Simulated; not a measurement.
# F (bcc type): how the settings move a single-point run

How sensitive is a single-point run of F (bcc type) to its settings? A reference run comes first, then two runs with altered input.

Program: an electronic-structure code. Level of theory: reference: DFT, PBEsol, all-electron LAPW, scalar-relativistic. These are calculated values, not measurements.

2 further runs of the same task are left out: 1 that didn't finish, 1 set aside as unsound or not needed. Runs told in other sessions of the task aren't counted.

### Step 1. The starting structure

The structure is cubic, space group Im-3m (No. 229). Conventional cell: a = 2.026 Å, b = 2.026 Å, c = 2.026 Å, α = 90.00°, β = 90.00°, γ = 90.00°. F (site symmetry m-3m) is surrounded by 8 F at 1.75 Å.

As a file:

```cif
data_structure
_symmetry_space_group_name_H-M 'Im-3m'
_symmetry_Int_Tables_number 229
_cell_length_a 2.0261
_cell_length_b 2.0261
_cell_length_c 2.0261
_cell_angle_alpha 90.000
_cell_angle_beta 90.000
_cell_angle_gamma 90.000
_cell_volume 8.32
loop_
_atom_site_label
_atom_site_type_symbol
_atom_site_symmetry_multiplicity
_atom_site_Wyckoff_symbol
_atom_site_fract_x
_atom_site_fract_y
_atom_site_fract_z
_atom_site_occupancy
F1 F 2 a 0.00000 0.00000 0.00000 1
```

### Step 2. Reference

The input, input.yaml:

```yaml
crystal:
  lattice:
    - [-1.013036161, 1.013036161, 1.013036161]
    - [1.013036161, -1.013036161, 1.013036161]
    - [1.013036161, 1.013036161, -1.013036161]
  atoms:
    - { symbol: F, position: [0.0, 0.0, 0.0] }
kpoints:
  mp_grid: { grid: [20, 20, 20] }
  band_path:
    path:
      - [0.0, 0.0, 0.0]
      - [0.5, -0.5, 0.5]
      - [0.0, 0.0, 0.5]
      - [0.0, 0.0, 0.0]
      - [0.25, 0.25, 0.25]
      - [0.5, -0.5, 0.5]
      - [0.25, 0.25, 0.25]
      - [0.0, 0.0, 0.5]
    npoints: 8
scf:
  occupations: { method: fermi_dirac, width: 0.1 }
hamiltonian:
  xc: pbesol
  pseudopotentials: { kind: all_electron, lapw: { basis_error: 0.001 } }
output:
  forces: true
  stress: true
  eigenvalues: true
  populations: true
  dos: { projected: true, de: 0.2, e_range: [-14, 8] }
```

Started as:

```sh
dft run input.yaml --threads 1 --pin off --max-ram 2048MiB --backend cpu --events-out ev --progress --plain --runs-dir out
```

The main lines of its log:

```text
[...]
Basis set: ecut = 461.5467342561843 eV, 87 PW (Γ), exchange–correlation at level 2
[...]
k-points: 256 of 8000
[...]
SCF iter   1: F=—  HF=-2704.108980 eV  |F-HF|=—  |Δ(HF+E_count)|=         —  Δρ=4.69e-2  dr2=2.66e-2  ethr=2.96e-4  ⟨swp⟩=3.3  Hψ=17081  notcnv=0
preconditioner: auto → none  [metal: Δε(μ)=0.009 eV  Ē_g=45.384 eV  σ=0.100 eV  W_gap=0.02  n_scr=0 (ndim 8)  ℏωp=48.2 eV  f_vac=0.000  D(μ)=1.04/eV (n_scr^D=18)]
SCF iter   2: F=—  HF=-2703.982615 eV  |F-HF|=—  |Δ(HF+E_count)|=   1.26e-1  Δρ=1.49e-2  dr2=2.77e-3  ethr=2.95e-4  ⟨swp⟩=2.0  Hψ=6633  notcnv=0
[...]
SCF iter   4: F=—  HF=-2703.980755 eV  |F-HF|=—  |Δ(HF+E_count)|=   1.18e-4  Δρ=6.81e-5  dr2=5.63e-8  ethr=2.61e-6  ⟨swp⟩=2.0  Hψ=5848  notcnv=0
SCF iter   5: F=-2703.980771 eV  HF=-2703.980771 eV  |F-HF|=3.82e-9  |Δ(HF+E_count)|=   1.66e-5  Δρ=1.06e-5  dr2=1.37e-9  ethr=6.26e-10  ⟨swp⟩=3.2  Hψ=6844  notcnv=0
[...]
SCF converged after 5 iterations
Free energy (F): -2703.980771 eV
[...]
E sigma→0 (E₀):  -2703.964674 eV
[...]
Fermi energy:    16.116023 eV
[...]
  P = ⅓ Tr σ = 425.5819 GPa (4255.819 kbar)
[...]
```

Run time: 3.7 s. Hardware: 1 thread of AMD EPYC 9R45 (Zen 5), shared host; peak memory 0.34 GiB.

### Step 3. Changing settings: xc_grid 3, spin_polarized true

input.yaml: that of step 2 with these lines changed.

```diff
@@ -30,2 +30,5 @@
   populations: true
-  dos: { projected: true, de: 0.2, e_range: [-14, 8] }
+basis:
+  xc_grid: 3
+magnetization:
+  spin_polarized: true
```

Started as:

```sh
dft run input.yaml --threads 1 --pin off --max-ram 2048MiB --backend cpu --events-out ev --progress --plain --runs-dir out
```

What it wrote (excerpt; [...] marks lines left out):

```text
F: projections on atomic orbitals take those of the free atom 1s2 2s2 2p5, of charge +0.00 (hamiltonian.pseudopotentials.projection_atoms)
LAPW: plane waves up to 11.006 Å⁻¹, error target 1.0e-3 eV per atom; small_component_spin mean_spin; F in spheres of 0.877 Å, 9 of its electrons in bands, Dirac shells []
[...]
Pseudopotentials: kind: all_electron
Pseudopotential: F, LAPW, valence charge 9, Koelling and Harmon's equation, gaussian nucleus
Functional definition: PBEsol
[...]
Crystal: 1 atoms, lattice volume = 4.158 Å³
Basis set: ecut = 461.5467342561843 eV, 87 PW (Γ), exchange–correlation at level 3
Bands: 9, of which v1, the nominal top of the filled ones, is band 5 counted from 1 (4 counted from 0)
Symmetry: 48 space group operations
Space group: Im-3m (ITA 229), of the structure as read, at distance tolerance 1.6e-5 Å
k-points: 256 of 8000
[...]
SCF iter   1: F=—  HF=-2703.537653 eV  |F-HF|=—  |Δ(HF+E_count)|=         —  Δρ=1.47e-1 (↑1.47e-1 ↓1.23e-1)  dr2=2.78e-2  dr2_m=6.75e-1  M=0.958 μB ∫|m|=0.958 μB  ethr=2.96e-4  ⟨swp⟩=3.3  Hψ=17081  notcnv=0
[...]
the basis was enlarged: its passes take 7.7 MiB over the memory plan, 2 of 2 planned eigensolver slots
[...]
SCF iter  10: F=-2703.985589 eV  HF=-2703.985589 eV  |F-HF|=3.27e-11  |Δ(HF+E_count)|=   1.02e-8  Δρ=5.64e-7 (↑4.31e-7 ↓5.64e-7)  dr2=2.21e-12  dr2_m=6.51e-12  M=0.332 μB ∫|m|=0.332 μB  ethr=3.82e-12 (applied; sched 1.02e-12)  ⟨swp⟩=3.0  Hψ=13508  notcnv=0
[...]
NSCF: frozen V_eff on 57 k-points
SCF converged after 10 iterations
Magnetization: 0.3315 μB (4.6658 up, 4.3342 down)
Absolute magnetization: 0.3320 μB (∫|ρ↑−ρ↓|)
Spin contamination: 0.0002 ħ² per cell (⟨S²⟩ above its minimum at these occupations)
Per-site moments (μB) at R_I (Å): [(0.3288176810679859, 0.8773150373052441)]
Free energy (F): -2703.985589 eV
[...]
E sigma→0 (E₀):  -2703.973938 eV
Entropy (-TS):   -0.023302 eV (-23.302 meV/atom)
Fermi energy:    16.100912 eV
[...]
--- Forces (eV/Å), atoms counted from 1 ---
  atom   1  F     -0.00000000    -0.00000000     0.00000000
[...]
--- Stress (GPa, compression-positive) ---
      427.374559      -0.000000       0.000000
       -0.000000     427.374559       0.000000
        0.000000       0.000000     427.374559
  P = ⅓ Tr σ = 427.3746 GPa (4273.746 kbar)
--- Band table (eV; the first three rows and the last of 512) ---
  k-point 0 ↑: bands = ["-637.3618", "-17.2773", "17.4643", "17.4643", "17.4643", "44.8475", "65.1845", "65.1845", "65.1845"]
[...]
--- Löwdin populations: 1 site ---
  site symbol       q [e]    m [muB]
     0      F      8.9798     0.3322
  spilling = 0.002249 (of n_electrons = 9.000000)
```

Run time: 8.4 s. Hardware: 1 thread of AMD EPYC 9R45 (Zen 5), shared host; peak memory 0.4 GiB.

Changing the numerical grids and spin polarisation moves the energy by -4.8 meV/atom, and the pressure goes from 425.6 to 427.4 GPa and the absolute moment goes from 0.00 to 0.33 μB.

### Step 4. Changing settings: symmetry.detect false, occupations.method tetrahedron_uncorrected, width left out

input.yaml: that of step 2 with these lines changed.

```diff
@@ -7,2 +7,3 @@
     - { symbol: F, position: [0.0, 0.0, 0.0] }
+  symmetry: { detect: false }
 kpoints:
@@ -21,3 +22,3 @@
 scf:
-  occupations: { method: fermi_dirac, width: 0.1 }
+  occupations: { method: tetrahedron_uncorrected }
 hamiltonian:
@@ -30,2 +31 @@
   populations: true
-  dos: { projected: true, de: 0.2, e_range: [-14, 8] }
```

Started as:

```sh
dft run input.yaml --threads 1 --pin off --max-ram 2048MiB --backend cpu --events-out ev --progress --plain --runs-dir out
```

What it wrote (excerpt; [...] marks lines left out):

```text
F: projections on atomic orbitals take those of the free atom 1s2 2s2 2p5, of charge +0.00 (hamiltonian.pseudopotentials.projection_atoms)
LAPW: plane waves up to 11.006 Å⁻¹, error target 1.0e-3 eV per atom; small_component_spin mean_spin; F in spheres of 0.877 Å, 9 of its electrons in bands, Dirac shells []
[...]
Pseudopotentials: kind: all_electron
Pseudopotential: F, LAPW, valence charge 9, Koelling and Harmon's equation, gaussian nucleus
Functional definition: PBEsol
[...]
davidson cushion auto → on  (no smearing: the cushion is to keep the highest requested band from converging to the state above it; pin scf.eigensolver.cushion to override)
Crystal: 1 atoms, lattice volume = 4.158 Å³
Basis set: ecut = 461.5467342561843 eV, 87 PW (Γ), exchange–correlation at level 2
Bands: 9, of which v1, the nominal top of the filled ones, is band 5 counted from 1 (4 counted from 0)
[...]
SCF iter   5: F=-2703.938812 eV  HF=-2703.938812 eV  |F-HF|=3.61e-9  |Δ(HF+E_count)|=   1.66e-5  Δρ=9.62e-6  dr2=1.09e-9  ethr=6.68e-10  ⟨swp⟩=3.4  Hψ=142262  notcnv=0  defer=39
[...]
NSCF: frozen V_eff on 57 k-points
SCF converged after 5 iterations
Free energy (F): -2703.938812 eV
[...]
E sigma→0 (E₀):  -2703.938812 eV
Entropy (-TS):   -0.000023 eV (-0.023 meV/atom)
Fermi energy:    16.108941 eV
[...]
--- Forces (eV/Å), atoms counted from 1 ---
  atom   1  F     -0.00000000     0.00000000    -0.00000000
[...]
--- Stress (GPa, compression-positive) ---
      426.212039       0.000012      -0.000065
        0.000012     426.212041       0.000209
       -0.000065       0.000209     426.211706
  P = ⅓ Tr σ = 426.2119 GPa (4262.119 kbar)
--- Band table (eV; the first three rows and the last of 4004) ---
  k-point 0: bands = ["-637.2169", "-17.0415", "17.8529", "17.8529", "17.8529", "45.0471", "65.2889", "65.2889", "65.2889"]
[...]
--- Löwdin populations: 1 site ---
  site symbol       q [e]
     0      F      8.9798
  spilling = 0.002245 (of n_electrons = 9.000000)
```

It took 52 s on 1 thread of AMD EPYC 9R45 (Zen 5), shared host; peak memory 1.4 GiB.

Changing the use of symmetry and smearing moves the energy by +25.9 meV/atom (σ→0 values), and the pressure goes from 425.6 to 426.2 GPa.

### Step 5. Comparison

```
                                                                                 run     ending         energy change  pressure (GPa)  gap (eV)  abs. moment (μB)  force (eV/Å)  cycles   time
                                                                           reference  converged                     0           425.6      0.00              0.00          0.00       5  3.7 s
                                                   1: xc_grid 3, spin_polarized true  converged         -4.8 meV/atom           427.4         -              0.33          0.00      10  8.4 s
2: symmetry.detect false, occupations.method tetrahedron_uncorrected, width left out  converged  +25.9 meV/atom (σ→0)           426.2      0.00              0.00          0.00       5   52 s
```

Times don't compare one to one where runs were asked for different outputs or read a saved state (see the inputs); cycles may leave out searches for a lower state.

Residual by cycle in the longest SCF loop of each run; runs are numbered as in the table. The quantity is the density residual dr2, in eV.

```
cycle  reference    run 1    run 2
    1     0.0266   0.0278   0.0267
    2    0.00277   0.0271  0.00278
    3     2.3e-4  0.00927   2.3e-4
    4     5.6e-8   1.3e-4   6.0e-8
    5     1.4e-9   7.7e-5   1.1e-9
    6          -   2.8e-4        -
    7          -   4.3e-6        -
    8          -   4.1e-8        -
    9          -  9.2e-11        -
   10          -  2.2e-12        -
```

The pressure spans 425.6 to 427.4 GPa over the reference and the converged variants. Of the variants the dearest is «symmetry.detect false, occupations.method tetrahedron_uncorrected, width left out» (52 s), the cheapest «xc_grid 3, spin_polarized true» (8.4 s), on a shared host. The structure is not at rest: the sound run finds 426 GPa, so these are no properties of the relaxed crystal. 
